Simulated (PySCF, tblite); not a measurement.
# C₃H₅BLi−: diradical character, part 3 of 4

tblite 0.8.0 and PySCF 2.14.0. Atoms count from 0.

## (12) Diradical character: B3LPY/def2-SVP, geometry of multiplicity 3

Job settings and geometry (Å):

```
{"job": {"kind": "bs", "xc": "B3LPY", "basis": "def2-SVP", "rks": true, "grid": 1}, "charge": -1, "high_spin_multiplicity": 3}
B      1.507508    -0.712112    -0.395276
Li     3.587711    -1.086464     0.051159
C      0.002074    -0.383549    -0.595548
C     -0.528284     0.982177    -0.180967
C     -0.781245    -0.185336     0.699582
H     -0.597085    -0.859028    -1.390780
H      0.213775     1.718678     0.141780
H     -1.373606     1.390462    -0.747433
H     -0.216531    -0.260522     1.633954
H     -1.796551    -0.595197     0.738571
```

Level: B3LPY/def2-SVP high-spin, broken-symmetry and restricted single points, gas phase.

The program printed:

```text
KeyError: "LibXCFunctional: name 'B3LPY' not found."
```

It took 0.1 s on 1 thread of Arm Neoverse V1, shared host.

**What went wrong.** No functional is called B3LPY: the name is misspelt. Cure: type the name correctly.

## (13) Diradical character: CASSCF and SC-NEVPT2/def2-SVP (2,2), geometry of multiplicity 1

Job settings and geometry (Å):

```
{"job": {"kind": "cas", "basis": "def2-SVP", "active": "magnetic"}, "charge": -1, "high_spin_multiplicity": 3}
B      1.507226    -0.713445    -0.394771
Li     3.585028    -1.089494     0.054442
C      0.002377    -0.381564    -0.597193
C     -0.529597     0.983322    -0.181463
C     -0.778790    -0.185115     0.699422
H     -0.598281    -0.857148    -1.391393
H      0.211889     1.721251     0.139640
H     -1.376667     1.389813    -0.746724
H     -0.212253    -0.261139     1.632715
H     -1.793166    -0.597372     0.740366
```

Method: CASSCF and SC-NEVPT2/def2-SVP spin states, gas phase.

The program printed:

```text
start orbitals: natural orbitals of the high-spin HF determinant (converged)
active space: 2 electrons in 2 orbitals, 15 closed; orbitals optimised for multiplicities 3 1
macro   0  E = -148.4002354371  dE =  0.000e+00  |g| = 2.704e-02
macro   1  E = -148.4005561041  dE = -3.207e-04  |g| = 7.715e-03
macro   2  E = -148.4006075081  dE = -5.140e-05  |g| = 2.530e-03
macro   3  E = -148.4006102417  dE = -2.734e-06  |g| = 9.085e-04
macro   4  E = -148.4006107338  dE = -4.921e-07  |g| = 4.105e-04
macro   5  E = -148.4006108886  dE = -1.549e-07  |g| = 3.622e-04
macro   6  E = -148.4006111093  dE = -2.206e-07  |g| = 3.401e-04
macro   7  E = -148.4006112538  dE = -1.445e-07  |g| = 3.115e-04
macro   8  E = -148.4006113871  dE = -1.333e-07  |g| = 2.699e-04
macro   9  E = -148.4006115166  dE = -1.296e-07  |g| = 2.924e-04
macro  10  E = -148.4006116370  dE = -1.203e-07  |g| = 2.664e-04
macro  11  E = -148.4006116974  dE = -6.046e-08  |g| = 1.487e-04
CASSCF converged, mean energy = -148.4006116974
2S+1 = 3  root 0  E(CAS) = -148.40225552  E(NEVPT2) = -148.89011094  occupations 1.000 1.000
2S+1 = 1  root 0  E(CAS) = -148.39896788  E(NEVPT2) = -148.88678379  occupations 1.025 0.975
2S+1 = 1  root 1  E(CAS) = -148.28973503  E(NEVPT2) = -148.82313266  occupations 1.999 0.001
2S+1 = 1  root 2  E(CAS) = -148.22792602  E(NEVPT2) = -148.84893616  occupations 1.999 0.001
D(spin-spin) = -0.0191 cm-1, E/D = 0.276
D(spin-orbit) = 0.0001 cm-1, D(total) = -0.0191 cm-1, E/D = 0.279
```

It took 2.3 s on 1 thread of Arm Neoverse V1, shared host.

From this job:

| quantity | value |
| --- | --- |
| J (CASSCF) | 361 cm⁻¹ |
| J (NEVPT2) | 365 cm⁻¹ |
| low less high spin (NEVPT2) | 2.1 kcal/mol |
| diradical index y0 | 0.98 |
| zero-field D | -0.019 cm⁻¹ |

## (14) Diradical character: CASSCF and SC-NEVPT2/def2-SVP (2,2), geometry of multiplicity 1

Settings changed since step 13:

```diff
@@ -1,2 +1,2 @@
-{"job": {"kind": "cas", "basis": "def2-SVP", "active": "magnetic"}, "charge": -1, "high_spin_multiplicity": 3}
+{"job": {"kind": "cas", "basis": "def2-SVP", "active": "natural", "max": 6, "thr": 0.006, "orbitals": "low"}, "charge": -1, "high_spin_multiplicity": 3}
 B      1.507226    -0.713445    -0.394771
```

Method: CASSCF and SC-NEVPT2/def2-SVP spin states, gas phase.

The program printed:

```text
start orbitals: natural orbitals of the high-spin HF determinant (converged)
active space: 2 electrons in 2 orbitals, 15 closed; orbitals optimised for multiplicities 1
macro   0  E = -148.3980054223  dE =  0.000e+00  |g| = 4.972e-02
macro   1  E = -148.3990643096  dE = -1.059e-03  |g| = 1.152e-02
macro   2  E = -148.3991595085  dE = -9.520e-05  |g| = 4.046e-03
macro   3  E = -148.3991669571  dE = -7.449e-06  |g| = 1.330e-03
macro   4  E = -148.3991681699  dE = -1.213e-06  |g| = 7.303e-04
macro   5  E = -148.3991686995  dE = -5.296e-07  |g| = 5.826e-04
macro   6  E = -148.3991689870  dE = -2.875e-07  |g| = 4.207e-04
macro   7  E = -148.3991691402  dE = -1.532e-07  |g| = 2.756e-04
macro   8  E = -148.3991692619  dE = -1.217e-07  |g| = 2.741e-04
macro   9  E = -148.3991694063  dE = -1.444e-07  |g| = 3.435e-04
macro  10  E = -148.3991695568  dE = -1.504e-07  |g| = 3.506e-04
macro  11  E = -148.3991696696  dE = -1.129e-07  |g| = 2.520e-04
macro  12  E = -148.3991697236  dE = -5.397e-08  |g| = 1.378e-04
CASSCF converged, mean energy = -148.3991697236
2S+1 = 3  root 0  E(CAS) = -148.40170328  E(NEVPT2) = -148.88967162  occupations 1.000 1.000
2S+1 = 1  root 0  E(CAS) = -148.39916972  E(NEVPT2) = -148.88670550  occupations 1.029 0.971
2S+1 = 1  root 1  E(CAS) = -148.28658089  E(NEVPT2) = -148.82238117  occupations 1.999 0.001
2S+1 = 1  root 2  E(CAS) = -148.22209474  E(NEVPT2) = -148.84755588  occupations 1.999 0.001
D(spin-spin) = -0.0196 cm-1, E/D = 0.215
D(spin-orbit) = 0.0001 cm-1, D(total) = -0.0197 cm-1, E/D = 0.217
```

It took 1.3 s on 1 thread of Arm Neoverse V1, shared host.

J and the spin gap of this run are not to be taken as properties: the orbitals were optimised for multiplicity 1 alone, so the other state lies too high.

## (15) Diradical character: HF/def2-SVP, geometry of multiplicity 1

Settings changed since step 14:

```diff
@@ -1,2 +1,2 @@
-{"job": {"kind": "cas", "basis": "def2-SVP", "active": "natural", "max": 6, "thr": 0.006, "orbitals": "low"}, "charge": -1, "high_spin_multiplicity": 3}
+{"job": {"kind": "bs", "xc": "HF", "basis": "def2-SVP", "rks": true, "grid": 1}, "charge": -1, "high_spin_multiplicity": 3}
 B      1.507226    -0.713445    -0.394771
```

With the program's defaults for keys left out, this is: HF/def2-SVP high-spin, broken-symmetry and restricted single points, gas phase.

The program printed:

```text
high-spin state, multiplicity 3
final grid: 82544 points
cycle   1  E = -148.3370170262  dE =  8.174e-01  |g| = 2.488e-01  |ddm| = 2.434e+00
cycle   2  E = -148.3947811773  dE = -5.776e-02  |g| = 8.934e-02  |ddm| = 8.717e-01
cycle   3  E = -148.4029081722  dE = -8.127e-03  |g| = 4.022e-02  |ddm| = 4.825e-01
cycle   4  E = -148.4048321376  dE = -1.924e-03  |g| = 1.063e-02  |ddm| = 3.201e-01
cycle   5  E = -148.4051569688  dE = -3.248e-04  |g| = 4.616e-03  |ddm| = 1.929e-01
cycle   6  E = -148.4052313165  dE = -7.435e-05  |g| = 1.843e-03  |ddm| = 9.249e-02
cycle   7  E = -148.4052450182  dE = -1.370e-05  |g| = 7.269e-04  |ddm| = 2.748e-02
cycle   8  E = -148.4052470983  dE = -2.080e-06  |g| = 4.234e-04  |ddm| = 5.409e-03
cycle   9  E = -148.4052478411  dE = -7.427e-07  |g| = 2.773e-04  |ddm| = 3.877e-03
cycle  10  E = -148.4052482832  dE = -4.422e-07  |g| = 1.968e-04  |ddm| = 2.492e-03
cycle  11  E = -148.4052485613  dE = -2.780e-07  |g| = 1.717e-04  |ddm| = 1.176e-03
cycle  12  E = -148.4052488584  dE = -2.971e-07  |g| = 1.545e-04  |ddm| = 1.123e-03
cycle  13  E = -148.4052495674  dE = -7.091e-07  |g| = 1.046e-04  |ddm| = 3.320e-03
cycle  14  E = -148.4052500569  dE = -4.895e-07  |g| = 3.787e-05  |ddm| = 4.649e-03
cycle  15  E = -148.4052500878  dE = -3.090e-08  |g| = 1.774e-05  |ddm| = 1.144e-03
cycle  16  E = -148.4052500903  dE = -2.490e-09  |g| = 9.310e-06  |ddm| = 2.979e-04
converged SCF energy = -148.4052500903

broken-symmetry state, M_S = 0, start: spins of the second site flipped
final grid: 38168 points
cycle   1  E = -148.4028542680  dE = -2.774e-03  |g| = 1.828e-02  |ddm| = 1.504e-01
cycle   2  E = -148.4032946234  dE = -4.404e-04  |g| = 8.203e-03  |ddm| = 7.693e-02
cycle   3  E = -148.4034352929  dE = -1.407e-04  |g| = 2.295e-03  |ddm| = 6.361e-02
cycle   4  E = -148.4034511084  dE = -1.582e-05  |g| = 8.376e-04  |ddm| = 2.016e-02
cycle   5  E = -148.4034528589  dE = -1.751e-06  |g| = 5.223e-04  |ddm| = 4.889e-03
cycle   6  E = -148.4034539828  dE = -1.124e-06  |g| = 2.610e-04  |ddm| = 5.466e-03
cycle   7  E = -148.4034542968  dE = -3.140e-07  |g| = 1.729e-04  |ddm| = 1.757e-03
cycle   8  E = -148.4034544983  dE = -2.015e-07  |g| = 1.283e-04  |ddm| = 1.240e-03
cycle   9  E = -148.4034546346  dE = -1.364e-07  |g| = 1.106e-04  |ddm| = 9.014e-04
cycle  10  E = -148.4034547830  dE = -1.484e-07  |g| = 9.626e-05  |ddm| = 9.330e-04
cycle  11  E = -148.4034549763  dE = -1.933e-07  |g| = 7.706e-05  |ddm| = 1.398e-03
cycle  12  E = -148.4034551651  dE = -1.888e-07  |g| = 5.347e-05  |ddm| = 1.927e-03
cycle  13  E = -148.4034552450  dE = -7.986e-08  |g| = 3.417e-05  |ddm| = 1.401e-03
cycle  14  E = -148.4034552721  dE = -2.712e-08  |g| = 1.811e-05  |ddm| = 9.610e-04
cycle  15  E = -148.4034552769  dE = -4.758e-09  |g| = 9.837e-06  |ddm| = 4.051e-04
converged SCF energy = -148.4034552769

<S^2> high spin = 2.0094, broken symmetry = 1.0093
E(HS) - E(BS) = -393.92 cm-1
J_noodleman = 393.92 cm-1
J_unprojected = 196.96 cm-1
J_yamaguchi = 393.87 cm-1

restricted closed-shell singlet
final grid: 38168 points
cycle   1  E = -148.1698400848  dE =  6.116e-02  |g| = 5.615e-01  |ddm| = 1.278e+01
cycle   2  E = -148.0592438256  dE =  1.106e-01  |g| = 7.446e-01  |ddm| = 1.254e+01
cycle   3  E = -148.3387059915  dE = -2.795e-01  |g| = 1.145e-01  |ddm| = 5.605e+00
cycle   4  E = -148.3474863125  dE = -8.780e-03  |g| = 2.415e-02  |ddm| = 2.053e+00
cycle   5  E = -148.3482172447  dE = -7.309e-04  |g| = 1.300e-02  |ddm| = 4.068e-01
cycle   6  E = -148.3484738318  dE = -2.566e-04  |g| = 8.208e-03  |ddm| = 2.023e-01
cycle   7  E = -148.3485929063  dE = -1.191e-04  |g| = 5.358e-03  |ddm| = 9.859e-02
cycle   8  E = -148.3486560930  dE = -6.319e-05  |g| = 3.363e-03  |ddm| = 6.235e-02
cycle   9  E = -148.3486946263  dE = -3.853e-05  |g| = 1.910e-03  |ddm| = 5.465e-02
cycle  10  E = -148.3487165871  dE = -2.196e-05  |g| = 8.115e-04  |ddm| = 5.766e-02
cycle  11  E = -148.3487200510  dE = -3.464e-06  |g| = 3.333e-04  |ddm| = 2.416e-02
cycle  12  E = -148.3487207729  dE = -7.219e-07  |g| = 2.271e-04  |ddm| = 8.968e-03
cycle  13  E = -148.3487210391  dE = -2.662e-07  |g| = 1.940e-04  |ddm| = 3.998e-03
cycle  14  E = -148.3487218892  dE = -8.502e-07  |g| = 1.456e-04  |ddm| = 1.076e-02
cycle  15  E = -148.3487225982  dE = -7.089e-07  |g| = 9.014e-05  |ddm| = 1.578e-02
cycle  16  E = -148.3487227382  dE = -1.400e-07  |g| = 1.416e-05  |ddm| = 9.319e-03
cycle  17  E = -148.3487227398  dE = -1.557e-09  |g| = 7.883e-06  |ddm| = 9.305e-04
converged SCF energy = -148.3487227398
```

Run time: 1.5 s. Hardware: 1 thread of Arm Neoverse V1, shared host.

Key values:

| quantity | value |
| --- | --- |
| J (Yamaguchi) | 394 cm⁻¹ |
| low less high spin, projected | 2.3 kcal/mol |
| closed shell less high spin (no spin gap: the broken-symmetry state lies far lower) | 35.5 kcal/mol |

## (16) Diradical character: BP86/def2-SVP, geometry of multiplicity 1

Settings changed since step 15:

```diff
@@ -1,2 +1,2 @@
-{"job": {"kind": "bs", "xc": "HF", "basis": "def2-SVP", "rks": true, "grid": 1}, "charge": -1, "high_spin_multiplicity": 3}
+{"job": {"kind": "bs", "xc": "BP86", "basis": "def2-SVP", "rks": true, "grid": 1}, "charge": -1, "high_spin_multiplicity": 3}
 B      1.507226    -0.713445    -0.394771
```

Level: BP86/def2-SVP high-spin, broken-symmetry and restricted single points, gas phase.

The program printed:

```text
high-spin state, multiplicity 3
final grid: 38168 points
cycle   1  E = -149.4400338491  dE = -2.060e-02  |g| = 6.915e-02  |ddm| = 6.132e-01
cycle   2  E = -149.4352684206  dE =  4.765e-03  |g| = 1.156e-01  |ddm| = 2.109e-01
cycle   3  E = -149.4426329971  dE = -7.365e-03  |g| = 7.416e-03  |ddm| = 1.356e-01
cycle   4  E = -149.4426680893  dE = -3.509e-05  |g| = 2.868e-03  |ddm| = 3.910e-02
cycle   5  E = -149.4426755931  dE = -7.504e-06  |g| = 1.130e-03  |ddm| = 1.123e-02
cycle   6  E = -149.4426768004  dE = -1.207e-06  |g| = 5.785e-04  |ddm| = 4.790e-03
cycle   7  E = -149.4426770769  dE = -2.765e-07  |g| = 1.867e-04  |ddm| = 2.513e-03
cycle   8  E = -149.4426772721  dE = -1.951e-07  |g| = 8.563e-05  |ddm| = 2.041e-03
cycle   9  E = -149.4426773277  dE = -5.566e-08  |g| = 3.691e-05  |ddm| = 1.792e-03
cycle  10  E = -149.4426773330  dE = -5.256e-09  |g| = 2.610e-05  |ddm| = 5.626e-04
converged SCF energy = -149.4426773330

broken-symmetry state, M_S = 0, start: spins of the second site flipped
final grid: 38168 points
cycle   1  E = -149.4413544446  dE = -1.117e-03  |g| = 4.821e-03  |ddm| = 2.208e-01
cycle   2  E = -149.4413794737  dE = -2.503e-05  |g| = 3.093e-03  |ddm| = 3.753e-02
cycle   3  E = -149.4413846482  dE = -5.174e-06  |g| = 2.642e-03  |ddm| = 1.571e-02
cycle   4  E = -149.4413899569  dE = -5.309e-06  |g| = 7.944e-04  |ddm| = 8.527e-03
cycle   5  E = -149.4413904307  dE = -4.738e-07  |g| = 2.072e-04  |ddm| = 2.648e-03
cycle   6  E = -149.4413904864  dE = -5.574e-08  |g| = 7.248e-05  |ddm| = 1.419e-03
cycle   7  E = -149.4413905031  dE = -1.670e-08  |g| = 4.987e-05  |ddm| = 7.398e-04
cycle   8  E = -149.4413905073  dE = -4.131e-09  |g| = 2.087e-05  |ddm| = 3.682e-04
converged SCF energy = -149.4413905073

<S^2> high spin = 2.0027, broken symmetry = 1.0025
E(HS) - E(BS) = -282.43 cm-1
J_noodleman = 282.43 cm-1
J_unprojected = 141.21 cm-1
J_yamaguchi = 282.38 cm-1

restricted closed-shell singlet
final grid: 38168 points
cycle   1  E = -149.0343812137  dE =  2.934e-01  |g| = 7.954e-01  |ddm| = 1.049e+01
cycle   2  E = -147.7450339071  dE =  1.289e+00  |g| = 2.038e+00  |ddm| = 1.090e+01
cycle   3  E = -149.1676871779  dE = -1.423e+00  |g| = 6.386e-01  |ddm| = 2.425e+00
cycle   4  E = -149.3417154754  dE = -1.740e-01  |g| = 3.244e-01  |ddm| = 5.383e+00
cycle   5  E = -149.3090070076  dE =  3.271e-02  |g| = 3.525e-01  |ddm| = 5.331e+00
cycle   6  E = -149.3421168028  dE = -3.311e-02  |g| = 2.707e-01  |ddm| = 5.605e-01
cycle   7  E = -149.3384037350  dE =  3.713e-03  |g| = 2.713e-01  |ddm| = 4.858e+00
cycle   8  E = -149.3113186952  dE =  2.709e-02  |g| = 3.461e-01  |ddm| = 4.861e+00
cycle   9  E = -149.3180412735  dE = -6.723e-03  |g| = 3.325e-01  |ddm| = 1.771e-01
cycle  10  E = -149.3499928514  dE = -3.195e-02  |g| = 2.341e-01  |ddm| = 4.913e+00
cycle  11  E = -149.3248415210  dE =  2.515e-02  |g| = 3.195e-01  |ddm| = 4.901e+00
cycle  12  E = -149.2723658941  dE =  5.248e-02  |g| = 4.348e-01  |ddm| = 3.871e-01
cycle  13  E = -149.2902331392  dE = -1.787e-02  |g| = 3.994e-01  |ddm| = 1.372e-01
cycle  14  E = -149.3002999466  dE = -1.007e-02  |g| = 3.786e-01  |ddm| = 1.271e-01
cycle  15  E = -149.3362809020  dE = -3.598e-02  |g| = 3.032e-01  |ddm| = 7.874e-01
cycle  16  E = -149.3484284052  dE = -1.215e-02  |g| = 2.815e-01  |ddm| = 6.703e-01
cycle  17  E = -149.3935536010  dE = -4.513e-02  |g| = 1.576e-01  |ddm| = 3.816e+00
cycle  18  E = -149.3270026188  dE =  6.655e-02  |g| = 3.040e-01  |ddm| = 4.186e+00
cycle  19  E = -149.3200758631  dE =  6.927e-03  |g| = 3.267e-01  |ddm| = 2.050e-01
cycle  20  E = -149.3116937657  dE =  8.382e-03  |g| = 3.479e-01  |ddm| = 1.326e-01
cycle  21  E = -149.3356609838  dE = -2.397e-02  |g| = 2.998e-01  |ddm| = 4.888e-01
cycle  22  E = -149.3143853575  dE =  2.128e-02  |g| = 3.397e-01  |ddm| = 5.258e-01
cycle  23  E = -149.3161840409  dE = -1.799e-03  |g| = 3.345e-01  |ddm| = 5.421e-02
cycle  24  E = -149.3928192103  dE = -7.664e-02  |g| = 1.573e-01  |ddm| = 5.315e+00
cycle  25  E = -149.3141273924  dE =  7.869e-02  |g| = 3.410e-01  |ddm| = 5.334e+00
cycle  26  E = -149.2886035650  dE =  2.552e-02  |g| = 4.064e-01  |ddm| = 4.242e-01
cycle  27  E = -149.2736422147  dE =  1.496e-02  |g| = 4.335e-01  |ddm| = 1.657e-01
cycle  28  E = -149.2748573250  dE = -1.215e-03  |g| = 4.322e-01  |ddm| = 1.961e-02
cycle  29  E = -149.2751053570  dE = -2.480e-04  |g| = 4.319e-01  |ddm| = 7.865e-03
cycle  30  E = -149.2806271555  dE = -5.522e-03  |g| = 4.183e-01  |ddm| = 1.133e-01
cycle  31  E = -149.2883599119  dE = -7.733e-03  |g| = 4.065e-01  |ddm| = 2.869e-01
cycle  32  E = -149.2721279155  dE =  1.623e-02  |g| = 4.344e-01  |ddm| = 2.785e-01
cycle  33  E = -149.2569852537  dE =  1.514e-02  |g| = 4.494e-01  |ddm| = 4.984e+00
cycle  34  E = -149.3392098157  dE = -8.222e-02  |g| = 2.701e-01  |ddm| = 1.639e+00
cycle  35  E = -149.2713209063  dE =  6.789e-02  |g| = 4.457e-01  |ddm| = 4.935e+00
SCF not converged, last energy = -149.2713209063
restart with level shift 0.3
final grid: 38168 points
cycle   1  E = -149.3675796590  dE = -3.980e-02  |g| = 2.478e-01  |ddm| = 1.169e+00
cycle   2  E = -149.3791576157  dE = -1.158e-02  |g| = 1.832e-01  |ddm| = 6.616e-01
cycle   3  E = -149.3904083152  dE = -1.125e-02  |g| = 5.905e-02  |ddm| = 2.401e-01
cycle   4  E = -149.3933221335  dE = -2.914e-03  |g| = 2.172e-02  |ddm| = 2.110e-01
cycle   5  E = -149.3946815409  dE = -1.359e-03  |g| = 2.030e-02  |ddm| = 1.907e-01
cycle   6  E = -149.3961976721  dE = -1.516e-03  |g| = 2.272e-02  |ddm| = 1.982e-01
cycle   7  E = -149.3977527219  dE = -1.555e-03  |g| = 3.370e-02  |ddm| = 2.035e-01
cycle   8  E = -149.3991522015  dE = -1.399e-03  |g| = 4.957e-02  |ddm| = 2.156e-01
cycle   9  E = -149.4006252711  dE = -1.473e-03  |g| = 6.380e-02  |ddm| = 2.379e-01
cycle  10  E = -149.4023448653  dE = -1.720e-03  |g| = 7.568e-02  |ddm| = 2.808e-01
...
cycle  60  E = -149.4226034250  dE = -2.731e-06  |g| = 7.039e-03  |ddm| = 3.590e-03
cycle  61  E = -149.4226356234  dE = -3.220e-05  |g| = 2.806e-03  |ddm| = 2.734e-02
cycle  62  E = -149.4226414316  dE = -5.808e-06  |g| = 2.400e-03  |ddm| = 8.049e-03
cycle  63  E = -149.4226435662  dE = -2.135e-06  |g| = 2.458e-03  |ddm| = 5.840e-03
cycle  64  E = -149.4226425631  dE =  1.003e-06  |g| = 3.101e-03  |ddm| = 7.001e-03
cycle  65  E = -149.4226422228  dE =  3.403e-07  |g| = 3.354e-03  |ddm| = 3.220e-03
cycle  66  E = -149.4226417589  dE =  4.639e-07  |g| = 3.578e-03  |ddm| = 3.201e-03
cycle  67  E = -149.4226428367  dE = -1.078e-06  |g| = 3.428e-03  |ddm| = 2.356e-03
cycle  68  E = -149.4226440150  dE = -1.178e-06  |g| = 3.291e-03  |ddm| = 2.263e-03
cycle  69  E = -149.4226514839  dE = -7.469e-06  |g| = 1.072e-03  |ddm| = 1.922e-02
cycle  70  E = -149.4226533216  dE = -1.838e-06  |g| = 6.155e-04  |ddm| = 7.619e-03
SCF not converged, last energy = -149.4226533216
```

Run time: 32 s. Hardware: 1 thread of Arm Neoverse V1, shared host.

The closed-shell SCF did not converge, so its energy is left aside; the high-spin and broken-symmetry states did.

Key values:

| quantity | value |
| --- | --- |
| J (Yamaguchi) | 282 cm⁻¹ |
| low less high spin, projected | 1.6 kcal/mol |

(Continued in part 4 of 4.)
